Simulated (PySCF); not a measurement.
# C2H6B2ClN: core binding energies at several levels of theory, part 3 of 4

PySCF 2.14.0. Atoms count from 0. Earlier steps stand in the parts before.

### Step 7. Core holes by ΔSCF: HF, X2C

Job settings and geometry (Å):

```
{"job": {"kind": "xps", "xc": "HF"}, "charge": 0, "multiplicity": 1}
C      1.988433    -0.057273    -1.265790
C      0.693343    -0.015667    -0.980963
Cl    -0.313456     1.387074    -1.448837
B     -0.476505    -0.757876    -0.281798
B     -0.789826    -0.497834     1.360086
N     -1.336857     0.676994     1.863073
H      2.497785     0.745525    -1.803230
H      2.570858    -0.928750    -0.955202
H     -1.154648    -1.478148    -0.983360
H     -0.515340    -1.375812     2.157887
H     -1.576512     1.464749     1.273481
H     -1.516446     0.833516     2.846426
```

Level: delta-SCF UKS HF, pcX-2 on the ionised atom, pcseg-1 elsewhere, spin-free X2C.

The program printed:

```text
ground state, core basis on atom 0 (C), 149 functions
  cycle   1  E = -643.72243129  |g| = 4.57e-01
  cycle   2  E = -643.79374953  |g| = 2.08e-01
  cycle   3  E = -643.80557940  |g| = 7.56e-02
  cycle   4  E = -643.80774584  |g| = 1.35e-02
  cycle   5  E = -643.80782027  |g| = 4.34e-03
  cycle   6  E = -643.80783411  |g| = 1.89e-03
  cycle   7  E = -643.80783669  |g| = 5.04e-04
  cycle   8  E = -643.80783692  |g| = 1.20e-04
  E(ground) = -643.80783692 Eh
hole in C 1s of atom 0
  cycle   1  E = -632.55831615  |g| = 1.49e+00
  cycle   2  E = -632.88418133  |g| = 8.55e-01
  cycle   3  E = -633.13063794  |g| = 1.15e-01
  cycle   4  E = -633.13787114  |g| = 3.20e-02
  cycle   5  E = -633.13903078  |g| = 1.95e-02
  cycle   6  E = -633.13990801  |g| = 1.24e-02
  cycle   7  E = -633.14042490  |g| = 8.53e-03
  cycle   8  E = -633.14072730  |g| = 5.33e-03
  cycle   9  E = -633.14091882  |g| = 1.95e-03
  cycle  10  E = -633.14093925  |g| = 8.54e-04
  cycle  11  E = -633.14094131  |g| = 4.39e-04
  E(ion) = -633.14094131 Eh   <S^2> = 0.8477   hole on atom = 1.000   binding energy = 290.261 eV
ground state, core basis on atom 1 (C), 149 functions
  cycle   1  E = -643.81186152  |g| = 3.03e-02
  cycle   2  E = -643.81196999  |g| = 8.18e-03
  cycle   3  E = -643.81198280  |g| = 4.48e-03
  cycle   4  E = -643.81198765  |g| = 3.79e-04
  E(ground) = -643.81198765 Eh
hole in C 1s of atom 1
  cycle   1  E = -632.51447137  |g| = 1.50e+00
  cycle   2  E = -632.71775993  |g| = 1.03e+00
  cycle   3  E = -633.08459947  |g| = 1.62e-01
  cycle   4  E = -633.09799869  |g| = 4.14e-02
  cycle   5  E = -633.09985162  |g| = 2.54e-02
  cycle   6  E = -633.10163302  |g| = 2.10e-02
  cycle   7  E = -633.10381661  |g| = 1.81e-02
  cycle   8  E = -633.10629886  |g| = 1.41e-02
  cycle   9  E = -633.10824322  |g| = 5.76e-03
  cycle  10  E = -633.10834949  |g| = 2.49e-03
  cycle  11  E = -633.10837425  |g| = 9.20e-04
  cycle  12  E = -633.10837646  |g| = 4.24e-04
  E(ion) = -633.10837646 Eh   <S^2> = 1.1258   hole on atom = 1.000   binding energy = 291.260 eV
ground state, core basis on atom 2 (Cl), 160 functions
  cycle   1  E = -643.99214777  |g| = 1.16e-01
  cycle   2  E = -643.99236694  |g| = 1.18e-02
  cycle   3  E = -643.99238169  |g| = 4.19e-03
  cycle   4  E = -643.99238535  |g| = 1.19e-03
  cycle   5  E = -643.99238594  |g| = 4.58e-04
  E(ground) = -643.99238594 Eh
hole in Cl 1s of atom 2
  cycle   1  E = -538.77150573  |g| = 5.42e+00
  cycle   2  E = -539.86297558  |g| = 1.17e+00
  cycle   3  E = -539.99758673  |g| = 1.29e-01
  cycle   4  E = -540.00218568  |g| = 2.75e-02
  cycle   5  E = -540.00254470  |g| = 6.54e-03
  cycle   6  E = -540.00259255  |g| = 3.36e-03
  cycle   7  E = -540.00260468  |g| = 1.22e-03
  cycle   8  E = -540.00260752  |g| = 5.79e-04
  cycle   9  E = -540.00260818  |g| = 2.72e-04
  E(ion) = -540.00260818 Eh   <S^2> = 0.7531   hole on atom = 1.000   binding energy = 2829.706 eV
hole in Cl 2p of atom 2
  cycle   1  E = -635.95360640  |g| = 1.63e+00
  cycle   2  E = -636.35337520  |g| = 5.87e-01
  cycle   3  E = -636.41529767  |g| = 4.18e-02
  cycle   4  E = -636.41648348  |g| = 2.07e-02
  cycle   5  E = -636.41679078  |g| = 8.19e-03
  cycle   6  E = -636.41690912  |g| = 4.52e-03
  cycle   7  E = -636.41694392  |g| = 2.10e-03
  cycle   8  E = -636.41695571  |g| = 1.13e-03
  cycle   9  E = -636.41696002  |g| = 6.71e-04
  cycle  10  E = -636.41696193  |g| = 5.47e-04
  cycle  11  E = -636.41696319  |g| = 5.22e-04
  cycle  12  E = -636.41696467  |g| = 5.08e-04
  cycle  13  E = -636.41696737  |g| = 4.89e-04
  E(ion) = -636.41696737 Eh   <S^2> = 0.7651   hole on atom = 1.001   binding energy = 206.138 eV
  2p3/2 = 205.577 eV   2p1/2 = 207.182 eV
ground state, core basis on atom 3 (B), 149 functions
  cycle   1  E = -643.79883081  |g| = 2.47e-02
  cycle   2  E = -643.79893182  |g| = 4.83e-03
  cycle   3  E = -643.79894027  |g| = 1.78e-03
  cycle   4  E = -643.79894168  |g| = 5.77e-04
  cycle   5  E = -643.79894192  |g| = 1.91e-04
  E(ground) = -643.79894192 Eh
hole in B 1s of atom 3
  cycle   1  E = -636.19533230  |g| = 1.15e+00
  cycle   2  E = -636.46211134  |g| = 5.13e-01
  cycle   3  E = -636.58714875  |g| = 1.48e-01
  cycle   4  E = -636.59903080  |g| = 3.28e-02
  cycle   5  E = -636.59991985  |g| = 1.43e-02
  cycle   6  E = -636.60025887  |g| = 7.74e-03
  cycle   7  E = -636.60038605  |g| = 3.90e-03
  cycle   8  E = -636.60043512  |g| = 2.50e-03
  cycle   9  E = -636.60046089  |g| = 2.15e-03
  cycle  10  E = -636.60048196  |g| = 2.00e-03
  cycle  11  E = -636.60050975  |g| = 1.90e-03
  cycle  12  E = -636.60054325  |g| = 1.84e-03
  cycle  13  E = -636.60058811  |g| = 1.78e-03
  cycle  14  E = -636.60064456  |g| = 1.70e-03
  cycle  15  E = -636.60075755  |g| = 1.38e-03
  cycle  16  E = -636.60084897  |g| = 6.95e-04
  cycle  17  E = -636.60082894  |g| = 9.29e-04
  cycle  18  E = -636.60084947  |g| = 1.96e-04
  cycle  19  E = -636.60085000  |g| = 1.17e-04
  E(ion) = -636.60085000 Eh   <S^2> = 0.8467   hole on atom = 1.000   binding energy = 195.870 eV
ground state, core basis on atom 4 (B), 149 functions
  cycle   1  E = -643.80041865  |g| = 2.31e-02
  cycle   2  E = -643.80049498  |g| = 3.24e-03
  cycle   3  E = -643.80049912  |g| = 1.14e-03
  cycle   4  E = -643.80049957  |g| = 4.56e-04
  E(ground) = -643.80049957 Eh
hole in B 1s of atom 4
  cycle   1  E = -636.22066050  |g| = 1.15e+00
  cycle   2  E = -636.51670529  |g| = 4.90e-01
  cycle   3  E = -636.61447212  |g| = 1.37e-01
  cycle   4  E = -636.62268686  |g| = 3.84e-02
  cycle   5  E = -636.62367978  |g| = 1.55e-02
  cycle   6  E = -636.62432252  |g| = 1.19e-02
  cycle   7  E = -636.62497711  |g| = 1.03e-02
  cycle   8  E = -636.62550358  |g| = 9.58e-03
  cycle   9  E = -636.62645119  |g| = 8.57e-03
  cycle  10  E = -636.62761306  |g| = 6.35e-03
  cycle  11  E = -636.62786377  |g| = 3.21e-03
  cycle  12  E = -636.62794900  |g| = 1.51e-03
  cycle  13  E = -636.62796036  |g| = 9.81e-04
  cycle  14  E = -636.62796240  |g| = 8.37e-04
  cycle  15  E = -636.62796550  |g| = 8.23e-04
  cycle  16  E = -636.62796767  |g| = 7.83e-04
  cycle  17  E = -636.62797650  |g| = 7.60e-04
  cycle  18  E = -636.62800372  |g| = 6.46e-04
  cycle  19  E = -636.62804206  |g| = 3.80e-04
  cycle  20  E = -636.62803919  |g| = 2.72e-04
  E(ion) = -636.62803919 Eh   <S^2> = 1.0489   hole on atom = 1.000   binding energy = 195.173 eV
ground state, core basis on atom 5 (N), 149 functions
  cycle   1  E = -643.81734253  |g| = 2.74e-02
  cycle   2  E = -643.81739033  |g| = 3.65e-03
  cycle   3  E = -643.81739297  |g| = 2.11e-03
  cycle   4  E = -643.81739383  |g| = 2.95e-04
  E(ground) = -643.81739383 Eh
hole in N 1s of atom 5
  cycle   1  E = -628.25099025  |g| = 1.84e+00
  cycle   2  E = -628.69108577  |g| = 9.77e-01
  cycle   3  E = -628.93731306  |g| = 9.88e-02
  cycle   4  E = -628.94098745  |g| = 2.13e-02
  cycle   5  E = -628.94157635  |g| = 1.02e-02
  cycle   6  E = -628.94174423  |g| = 3.77e-03
  cycle   7  E = -628.94176391  |g| = 1.70e-03
  cycle   8  E = -628.94176787  |g| = 6.24e-04
  cycle   9  E = -628.94176823  |g| = 1.77e-04
  E(ion) = -628.94176823 Eh   <S^2> = 0.7750   hole on atom = 1.000   binding energy = 404.786 eV
```

Wall time 36 s (1 thread of Arm Neoverse V2, shared host); peak memory 0.61 GiB.

The holes in one table. −ε is the ground-state orbital energy:

```tsv
hole	stands for	environment	ΔSCF (eV; 2p as the shell's mean)	−ε (eV)	⟨S²⟩
C1s on C0	C0	terminal =CH2 carbon	290.26	306.1	0.848
C1s on C1	C1	fully substituted alkene carbon	291.26 (doubtful)	307.4	1.126
Cl1s on Cl2	Cl2	chlorine bonded to C	2829.71	2863.2	0.753
Cl2p on Cl2	Cl2	chlorine bonded to C	206.11	218.7	0.765
B1s on B3	B3	boron bonded to C, B, H	195.87	206.9	0.847
B1s on B4	B4	boron bonded to B, N, H	195.17 (doubtful)	206.3	1.049
N1s on N5	N5	nitrogen bonded to B, 2 H	404.79	423.6	0.775
```

Doubtful: the ion did not converge, its hole moved, or its ⟨S²⟩ is well above 0.75.

With the spin-orbit splitting: Cl2 2p3/2 205.58, 2p1/2 207.18 eV. The table gives each 2p level as the mean over the whole 2p shell (two parts 2p3/2, one part 2p1/2), which differs a little from the single hole in the log.

### Step 8. X-ray photoelectron lines: SCAN, X2C

Same as in step 7 but for these lines:

```diff
@@ -1,2 +1,2 @@
-{"job": {"kind": "xps", "xc": "HF"}, "charge": 0, "multiplicity": 1}
+{"job": {"kind": "xps", "basis": "pcX-1"}, "charge": 0, "multiplicity": 1}
 C      1.988433    -0.057273    -1.265790
```

Level: delta-SCF UKS SCAN, pcX-1 on the ionised atom, pcseg-1 elsewhere, spin-free X2C.

The program printed:

```text
ground state, core basis on atom 0 (C), 128 functions
  cycle   1  E = -645.63217130  |g| = 4.56e-01
  cycle   2  E = -645.59836804  |g| = 5.92e-01
  cycle   3  E = -645.68173616  |g| = 1.26e-01
  cycle   4  E = -645.68625574  |g| = 3.77e-02
  cycle   5  E = -645.68655601  |g| = 2.13e-02
  cycle   6  E = -645.68667097  |g| = 3.56e-03
  cycle   7  E = -645.68667541  |g| = 1.43e-03
  cycle   8  E = -645.68667365  |g| = 6.65e-04
  cycle   9  E = -645.68667405  |g| = 1.18e-04
  E(ground) = -645.69996928 Eh
hole in C 1s of atom 0
  cycle   1  E = -634.43906265  |g| = 1.50e+00
  cycle   2  E = -633.23099318  |g| = 1.98e+00
  cycle   3  E = -634.84701007  |g| = 5.31e-01
  cycle   4  E = -634.94217651  |g| = 3.84e-01
  cycle   5  E = -635.01573968  |g| = 1.07e-01
  cycle   6  E = -635.02049631  |g| = 3.60e-02
  cycle   7  E = -635.02134751  |g| = 1.11e-02
  cycle   8  E = -635.02142179  |g| = 5.83e-03
  cycle   9  E = -635.02144530  |g| = 2.40e-03
  cycle  10  E = -635.02144978  |g| = 1.66e-03
  cycle  11  E = -635.02145365  |g| = 5.10e-04
  cycle  12  E = -635.02145508  |g| = 1.82e-04
  E(ion) = -635.03372889 Eh   <S^2> = 0.7782   hole on atom = 1.000   binding energy = 290.243 eV
ground state, core basis on atom 1 (C), 128 functions
  cycle   1  E = -645.68553726  |g| = 5.57e-02
  cycle   2  E = -645.68249763  |g| = 1.18e-01
  cycle   3  E = -645.68624968  |g| = 8.65e-03
  cycle   4  E = -645.68626975  |g| = 3.83e-03
  cycle   5  E = -645.68627338  |g| = 1.53e-03
  cycle   6  E = -645.68627408  |g| = 2.03e-04
  E(ground) = -645.69994634 Eh
hole in C 1s of atom 1
  cycle   1  E = -634.38927460  |g| = 1.51e+00
  cycle   2  E = -630.15913271  |g| = 2.78e+00
  cycle   3  E = -633.18296331  |g| = 1.56e+00
  cycle   4  E = -634.87166613  |g| = 4.15e-01
  cycle   5  E = -634.86695950  |g| = 4.24e-01
  cycle   6  E = -634.96764901  |g| = 1.05e-01
  cycle   7  E = -634.97264692  |g| = 2.76e-02
  cycle   8  E = -634.97318404  |g| = 1.00e-02
  cycle   9  E = -634.97334372  |g| = 7.96e-03
  cycle  10  E = -634.97344523  |g| = 5.73e-03
  cycle  11  E = -634.97356537  |g| = 4.45e-03
  cycle  12  E = -634.97359021  |g| = 1.32e-03
  cycle  13  E = -634.97359395  |g| = 6.47e-04
  cycle  14  E = -634.97359637  |g| = 1.91e-04
  E(ion) = -634.98310251 Eh   <S^2> = 0.8432   hole on atom = 1.000   binding energy = 291.620 eV
ground state, core basis on atom 2 (Cl), 140 functions
  cycle   1  E = -645.86611135  |g| = 3.15e-01
  cycle   2  E = -645.86554382  |g| = 6.41e-02
  cycle   3  E = -645.86258150  |g| = 1.19e-01
  cycle   4  E = -645.86646407  |g| = 9.66e-03
  cycle   5  E = -645.86648007  |g| = 4.37e-03
  cycle   6  E = -645.86648617  |g| = 6.21e-04
  cycle   7  E = -645.86648428  |g| = 2.22e-04
  E(ground) = -645.86520645 Eh
hole in Cl 1s of atom 2
  cycle   1  E = -540.64648189  |g| = 5.47e+00
  cycle   2  E = -540.52655119  |g| = 2.32e+00
  cycle   3  E = -540.42288634  |g| = 1.55e+00
  cycle   4  E = -541.83609142  |g| = 3.44e-01
  cycle   5  E = -541.82783718  |g| = 3.53e-01
  cycle   6  E = -541.89900675  |g| = 5.77e-02
  cycle   7  E = -541.90093882  |g| = 1.51e-02
  cycle   8  E = -541.90105185  |g| = 5.08e-03
  cycle   9  E = -541.90106541  |g| = 2.24e-03
  cycle  10  E = -541.90106870  |g| = 8.70e-04
  cycle  11  E = -541.90106901  |g| = 4.12e-04
  E(ion) = -541.90821428 Eh   <S^2> = 0.7526   hole on atom = 1.000   binding energy = 2828.814 eV
hole in Cl 2p of atom 2
  cycle   1  E = -637.78119488  |g| = 1.70e+00
  cycle   2  E = -637.47571832  |g| = 1.42e+00
  cycle   3  E = -638.02220561  |g| = 6.24e-01
  cycle   4  E = -638.21888226  |g| = 2.49e-01
  cycle   5  E = -638.24692042  |g| = 1.08e-01
  cycle   6  E = -638.25379782  |g| = 2.55e-02
  cycle   7  E = -638.25410917  |g| = 9.10e-03
  cycle   8  E = -638.25415221  |g| = 3.57e-03
  cycle   9  E = -638.25415686  |g| = 1.23e-03
  cycle  10  E = -638.25415849  |g| = 4.05e-04
  E(ion) = -638.26173836 Eh   <S^2> = 0.7519   hole on atom = 1.001   binding energy = 206.901 eV
  2p3/2 = 206.296 eV   2p1/2 = 207.939 eV
ground state, core basis on atom 3 (B), 128 functions
  cycle   1  E = -645.68510621  |g| = 2.19e-02
  cycle   2  E = -645.68504371  |g| = 1.96e-02
  cycle   3  E = -645.68511011  |g| = 1.30e-02
  cycle   4  E = -645.68515471  |g| = 3.35e-03
  cycle   5  E = -645.68515560  |g| = 7.98e-04
  cycle   6  E = -645.68515648  |g| = 1.99e-04
  E(ground) = -645.69935782 Eh
hole in B 1s of atom 3
  cycle   1  E = -638.07851688  |g| = 1.16e+00
  cycle   2  E = -636.29911642  |g| = 1.96e+00
  cycle   3  E = -638.30172563  |g| = 5.34e-01
  cycle   4  E = -638.44409386  |g| = 2.96e-01
  cycle   5  E = -638.48579549  |g| = 1.27e-01
  cycle   6  E = -638.49399937  |g| = 3.17e-02
  cycle   7  E = -638.49448834  |g| = 1.70e-02
  cycle   8  E = -638.49467086  |g| = 1.08e-02
  cycle   9  E = -638.49477248  |g| = 4.74e-03
  cycle  10  E = -638.49480419  |g| = 2.31e-03
  cycle  11  E = -638.49482547  |g| = 1.45e-03
  cycle  12  E = -638.49483348  |g| = 1.25e-03
  cycle  13  E = -638.49483655  |g| = 1.07e-03
  cycle  14  E = -638.49484320  |g| = 9.17e-04
  cycle  15  E = -638.49485158  |g| = 8.13e-04
  cycle  16  E = -638.49485765  |g| = 6.22e-04
  cycle  17  E = -638.49486062  |g| = 4.22e-04
  E(ion) = -638.50919873 Eh   <S^2> = 0.8177   hole on atom = 1.000   binding energy = 195.654 eV
ground state, core basis on atom 4 (B), 128 functions
  cycle   1  E = -645.68614913  |g| = 2.43e-02
  cycle   2  E = -645.68613905  |g| = 1.62e-02
  cycle   3  E = -645.68617174  |g| = 1.12e-02
  cycle   4  E = -645.68620265  |g| = 3.54e-03
  cycle   5  E = -645.68620815  |g| = 6.94e-04
  cycle   6  E = -645.68620683  |g| = 3.35e-04
  E(ground) = -645.70003019 Eh
hole in B 1s of atom 4
  cycle   1  E = -638.10412126  |g| = 1.16e+00
  cycle   2  E = -636.19434962  |g| = 1.84e+00
  cycle   3  E = -638.28105355  |g| = 5.84e-01
  cycle   4  E = -638.46273573  |g| = 3.09e-01
  cycle   5  E = -638.49274890  |g| = 1.97e-01
  cycle   6  E = -638.51199351  |g| = 4.57e-02
  cycle   7  E = -638.51327767  |g| = 1.43e-02
  cycle   8  E = -638.51340676  |g| = 1.38e-02
  cycle   9  E = -638.51355347  |g| = 6.91e-03
  cycle  10  E = -638.51363933  |g| = 4.00e-03
  cycle  11  E = -638.51370021  |g| = 2.12e-03
  cycle  12  E = -638.51371821  |g| = 1.03e-03
  cycle  13  E = -638.51372081  |g| = 5.78e-04
  cycle  14  E = -638.51372118  |g| = 4.92e-04
  E(ion) = -638.52756151 Eh   <S^2> = 0.8226   hole on atom = 1.000   binding energy = 195.173 eV
ground state, core basis on atom 5 (N), 128 functions
  cycle   1  E = -645.68670226  |g| = 3.46e-02
  cycle   2  E = -645.68618513  |g| = 5.69e-02
  cycle   3  E = -645.68689647  |g| = 4.70e-03
  cycle   4  E = -645.68689727  |g| = 3.64e-03
  cycle   5  E = -645.68690202  |g| = 3.86e-04
  E(ground) = -645.69810145 Eh
hole in N 1s of atom 5
  cycle   1  E = -630.09991518  |g| = 1.85e+00
  cycle   2  E = -627.90566379  |g| = 2.39e+00
  cycle   3  E = -630.45742415  |g| = 7.47e-01
  cycle   4  E = -630.71910256  |g| = 3.49e-01
  cycle   5  E = -630.77773400  |g| = 1.58e-01
  cycle   6  E = -630.79074781  |g| = 4.94e-02
  cycle   7  E = -630.79237368  |g| = 1.30e-02
  cycle   8  E = -630.79247953  |g| = 4.77e-03
  cycle   9  E = -630.79248858  |g| = 3.24e-03
  cycle  10  E = -630.79249366  |g| = 8.06e-04
  cycle  11  E = -630.79249512  |g| = 2.14e-04
  E(ion) = -630.80307477 Eh   <S^2> = 0.7636   hole on atom = 1.000   binding energy = 405.314 eV
```

Run time: 41 s. Hardware: 1 thread of Arm Neoverse V2, shared host; peak memory 0.61 GiB.

Binding energies by hole, beside the orbital energy of the ground state; the difference holds orbital relaxation and, for a density functional, its self-interaction error:

```tsv
hole	stands for	environment	ΔSCF (eV; 2p as the shell's mean)	−ε (eV)	⟨S²⟩
C1s on C0	C0	terminal =CH2 carbon	290.24	273.7	0.778
C1s on C1	C1	fully substituted alkene carbon	291.62	275.0	0.843
Cl1s on Cl2	Cl2	chlorine bonded to C	2828.81	2764.2	0.753
Cl2p on Cl2	Cl2	chlorine bonded to C	206.84	194.0	0.752
B1s on B3	B3	boron bonded to C, B, H	195.65	180.0	0.818
B1s on B4	B4	boron bonded to B, N, H	195.17	179.4	0.823
N1s on N5	N5	nitrogen bonded to B, 2 H	405.31	386.0	0.764
```

With the spin-orbit splitting: Cl2 2p3/2 206.30, 2p1/2 207.94 eV. The table gives each 2p level as the mean over the whole 2p shell (two parts 2p3/2, one part 2p1/2), which differs a little from the single hole in the log.

[end of part 3 of 4]
